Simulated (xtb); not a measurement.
# C3H10CuP (SMILES [H][Cu]<-[P](C)(C)C): levels of theory compared

We compute a comparison of 3 runs (GFN2-xTB, GFN0-xTB, GFN1-xTB) of C3H10CuP. 

The results are computed with xtb 6.7.1.

10 further runs of the same task are left out: 10 set aside as unsound or not needed.

## Step 1: Starting point

C3H10CuP: 15 atoms, total charge 0, spin state singlet. SMILES: `[H][Cu]<-[P](C)(C)C`. The C3–H6 distance was set to 1.961 Å, away from the relaxed value. At this shape a bond of the SMILES string is far longer than usual.

Bond lengths: Cu1–P2 2.235 Å, P2–C3 1.837 Å, P2–C4 1.837 Å, P2–C5 1.837 Å, C3–H7 1.089 Å, C3–H8 1.089 Å, C4–H9 1.089 Å, C4–H10 1.089 Å, C4–H11 1.089 Å, C5–H12 1.089 Å, C5–H13 1.089 Å, C5–H14 1.089 Å, Cu1–H15 1.485 Å. Some angles: Cu1–P2–C3 117.0°, Cu1–P2–C4 116.9°, Cu1–P2–C5 117.3°, C3–P2–C4 100.9°, C3–P2–C5 100.9°, C4–P2–C5 100.9°, P2–Cu1–H15 179.7°, P2–C3–H7 109.0°, P2–C3–H8 109.1°, P2–C4–H9 109.0°.

## Step 2: Energy and forces at GFN2-xTB (run 1)

File .CHRG:

```
0
```

File .UHF:

```
0
```

File mol.xyz:

```xyz
15

Cu     0.082323    -0.067627    -3.466501
P      0.072433    -0.062477    -1.231941
C      1.335093    -1.096557    -0.389161
C      0.339163     1.555083    -0.402841
C     -1.458907    -0.633767    -0.393551
H      1.168450    -0.962620     1.560150
H      2.326713    -0.766017    -0.695421
H      1.208343    -2.133687    -0.696951
H      1.302213     1.958553    -0.712781
H     -0.440877     2.247853    -0.715801
H      0.319623     1.447563     0.680819
H     -2.293047    -0.010047    -0.711891
H     -1.664517    -1.661297    -0.691111
H     -1.355347    -0.579917     0.689309
H      0.095243    -0.068417    -4.951241
```

The run is started by

```bash
$ xtb mol.xyz --gfn 2 --grad > xtb.out 2> xtb.err
```

The log of the run:

```text
* xtb version 6.7.1
[...]
          :  # basis functions                  42          :
[...]
          :  # electrons                        38          :
[...]
          :  Hamiltonian                  GFN2-xTB          :
[...]
          :  net charge                          0          :
          :  unpaired electrons                  0          :
[...]
   *** convergence criteria satisfied after 38 iterations ***
[...]
         ::                     SUMMARY                     ::
         :::::::::::::::::::::::::::::::::::::::::::::::::::::
         :: total energy             -17.865535308014 Eh    ::
         :: gradient norm              0.072935113356 Eh/a0 ::
         :: HOMO-LUMO gap              0.236483028805 eV    ::
         ::.................................................::
         :: SCC energy               -18.041192550999 Eh    ::
         :: -> isotropic ES            0.008045932255 Eh    ::
         :: -> anisotropic ES          0.005873498299 Eh    ::
         :: -> anisotropic XC         -0.025835171199 Eh    ::
         :: -> dispersion             -0.010981618526 Eh    ::
         :: repulsion energy           0.175657242985 Eh    ::
         :: add. restraining           0.000000000000 Eh    ::
         :: total charge              -0.000000000000 e     ::
         :::::::::::::::::::::::::::::::::::::::::::::::::::::
[...]
        19        1.9856           -0.3128477              -8.5130 (HOMO)
        20        0.0288           -0.3041571              -8.2765 (LUMO)
[...]
     #   Z          covCN         q      C6AA      α(0)
     1  29          1.823    -0.050   150.263    27.912
     2  15          3.713     0.002   160.133    22.732
     3   6          2.775    -0.061    29.508     8.897
     4   6          3.700    -0.099    22.564     6.793
     5   6          3.700    -0.099    22.563     6.793
     6   1          0.000    -0.074    11.796     6.280
     7   1          0.926     0.067     2.121     2.278
     8   1          0.926     0.067     2.122     2.278
     9   1          0.926     0.069     2.094     2.263
    10   1          0.926     0.068     2.106     2.269
    11   1          0.926     0.078     1.998     2.210
    12   1          0.926     0.068     2.107     2.270
    13   1          0.926     0.069     2.092     2.262
    14   1          0.926     0.078     1.997     2.210
[...]
molecular dipole:
                 x           y           z       tot (Debye)
 q only:       -0.256       0.208       1.670
   full:       -0.251       0.201       1.981       5.100
molecular quadrupole (traceless):
[...]
          | TOTAL ENERGY              -17.865535308014 Eh   |
          | GRADIENT NORM               0.072935113356 Eh/α |
          | HOMO-LUMO GAP               0.236483028805 eV   |
           -------------------------------------------------
[...]
```

Standard error:

```text
normal termination of xtb
```

Wall time 0.061 s (1 thread of Arm Neoverse N1, shared host).

## Step 3: Energy and forces at GFN0-xTB (run 2)

.CHRG is that of step 2.

.UHF is that of step 2.

File start.xyz:

```xyz
15

Cu     0.08232300    -0.06762700    -3.46650100
P      0.07243300    -0.06247700    -1.23194100
C      1.33509300    -1.09655700    -0.38916100
C      0.33916300     1.55508300    -0.40284100
C     -1.45890700    -0.63376700    -0.39355100
H      1.16845000    -0.96262000     1.56015000
H      2.32671300    -0.76601700    -0.69542100
H      1.20834300    -2.13368700    -0.69695100
H      1.30221300     1.95855300    -0.71278100
H     -0.44087700     2.24785300    -0.71580100
H      0.31962300     1.44756300     0.68081900
H     -2.29304700    -0.01004700    -0.71189100
H     -1.66451700    -1.66129700    -0.69111100
H     -1.35534700    -0.57991700     0.68930900
H      0.09524300    -0.06841700    -4.95124100
```

The run is started by

```bash
$ xtb start.xyz --grad --gfn 0 > start.out
```

The log of the run, cut to the lines that bear on the results:

```text
* xtb version 6.7.1
[...]
          :  # basis functions                  52          :
[...]
          :  # electrons                        38          :
[...]
 Zeroth order Hamiltonian       ...        0 min,  0.001 sec (  9.605%)
[...]
         ::                     SUMMARY                     ::
         :::::::::::::::::::::::::::::::::::::::::::::::::::::
         :: total energy             -18.858588768622 Eh    ::
         :: gradient norm              0.062770832149 Eh/a0 ::
         :: HOMO-LUMO gap              1.589825002626 eV    ::
         ::.................................................::
         :: H0 energy                -18.997339587696 Eh    ::
         :: repulsion energy           0.198890150629 Eh    ::
         :: electrostat energy        -0.055062234131 Eh    ::
         :: -> Gsolv                   0.000000000000 Eh    ::
         ::    -> Gsasa                0.000000000000 Eh    ::
         ::    -> Gshift               0.000000000000 Eh    ::
         :: dispersion energy         -0.005077097425 Eh    ::
         :: short-range corr.          0.000000000000 Eh    ::
         :: add. restraining           0.000000000000 Eh    ::
         :: total charge               0.000000000000 e     ::
         :::::::::::::::::::::::::::::::::::::::::::::::::::::
[...]
        19        2.0000           -0.4011549             -10.9160 (HOMO)
        20                         -0.3427299              -9.3262 (LUMO)
[...]
          | TOTAL ENERGY              -18.858588768622 Eh   |
          | GRADIENT NORM               0.062770832149 Eh/α |
          | HOMO-LUMO GAP               1.589825002626 eV   |
           -------------------------------------------------
[...]
```

Standard error:

```text
normal termination of xtb
```

Wall time 0.035 s (1 thread of Arm Neoverse N1, shared host).

## Step 4: Energy and gradient at GFN1-xTB (run 3)

File struc.xyz:

```xyz
15
C3H10CuP
Cu     0.082323    -0.067627    -3.466501
P      0.072433    -0.062477    -1.231941
C      1.335093    -1.096557    -0.389161
C      0.339163     1.555083    -0.402841
C     -1.458907    -0.633767    -0.393551
H      1.168450    -0.962620     1.560150
H      2.326713    -0.766017    -0.695421
H      1.208343    -2.133687    -0.696951
H      1.302213     1.958553    -0.712781
H     -0.440877     2.247853    -0.715801
H      0.319623     1.447563     0.680819
H     -2.293047    -0.010047    -0.711891
H     -1.664517    -1.661297    -0.691111
H     -1.355347    -0.579917     0.689309
H      0.095243    -0.068417    -4.951241
```

The run is started by

```bash
$ xtb --gfn 1 --grad -u 0 -- struc.xyz | tee run.log
```

The log of the run:

```text
* xtb version 6.7.1
[...]
          :  # basis functions                  52          :
[...]
          :  # electrons                        38          :
[...]
          :  Hamiltonian                  GFN1-xTB          :
[...]
          :  net charge                          0          :
          :  unpaired electrons                  0          :
[...]
   *** convergence criteria satisfied after 13 iterations ***
[...]
         ::                     SUMMARY                     ::
         :::::::::::::::::::::::::::::::::::::::::::::::::::::
         :: total energy             -18.766868656703 Eh    ::
         :: gradient norm              0.084915214083 Eh/a0 ::
         :: HOMO-LUMO gap              1.390637171057 eV    ::
         ::.................................................::
         :: SCC energy               -18.934991947338 Eh    ::
         :: -> electrostatic           0.011779175000 Eh    ::
         :: repulsion energy           0.174877102368 Eh    ::
         :: dispersion energy         -0.006753811733 Eh    ::
         :: halogen bond corr.         0.000000000000 Eh    ::
         :: add. restraining           0.000000000000 Eh    ::
         :: total charge              -0.000000000000 e     ::
         :::::::::::::::::::::::::::::::::::::::::::::::::::::
[...]
        19        2.0000           -0.3872287             -10.5370 (HOMO)
        20                         -0.3361237              -9.1464 (LUMO)
[...]
     #   Z sym  total        # sym  WBO       # sym  WBO       # sym  WBO
 ---------------------------------------------------------------------------
     1  29      1.658 --    15      0.962     2      0.549
     2  15      3.817 --     3      1.059     4      0.989     5      0.988
                             1      0.549
     3   6      3.964 --     2      1.059     8      0.975     7      0.975
                             6      0.835
     4   6      3.997 --     2      0.989    10      0.969     9      0.968
                            11      0.967
     5   6      3.997 --     2      0.988    12      0.969    13      0.968
                            14      0.967
     6   1      0.994 --     3      0.835
     7   1      1.012 --     3      0.975
     8   1      1.012 --     3      0.975
     9   1      1.000 --     4      0.968
[...]
          | TOTAL ENERGY              -18.766868656703 Eh   |
          | GRADIENT NORM               0.084915214083 Eh/α |
          | HOMO-LUMO GAP               1.390637171057 eV   |
           -------------------------------------------------
[...]
```

Standard error:

```text
normal termination of xtb
```

It took 0.053 s on 1 thread of Arm Neoverse N1, shared host.

## Step 5: Overview of the runs

```
run     level  energy (Eh)  dipole moment (D)  HOMO energy (eV)  LUMO energy (eV)  wall time
  1  GFN2-xTB   -17.865535               5.10             -8.51             -8.28    0.061 s
  2  GFN0-xTB   -18.858589               3.36            -10.92             -9.33    0.035 s
  3  GFN1-xTB   -18.766869               7.09            -10.54             -9.15    0.053 s
```

## Step 6: Summary of results

| quantity | value |
| --- | --- |
| run 3: total energy | -18.76687 Eh |
| run 3: dipole moment | 7.09 D |
| run 3: HOMO energy | -10.54 eV |
| run 3: LUMO energy | -9.15 eV |
| run 3: HOMO–LUMO gap | 1.39 eV |
| run 3: dispersion energy | -17.73 kJ/mol |
| run 3: largest force on an atom | 3.617 eV/Å |

In words: The dipole moment (its size) runs from 3.36 D (GFN0-xTB) to 7.09 D (GFN1-xTB). The HOMO–LUMO gap runs from 0.24 eV (GFN2-xTB) to 1.59 eV (GFN0-xTB). Force-field and semi-empirical energies have zeros of their own, so their totals don't compare. All runs together took 0.15 s, the longest 0.061 s.
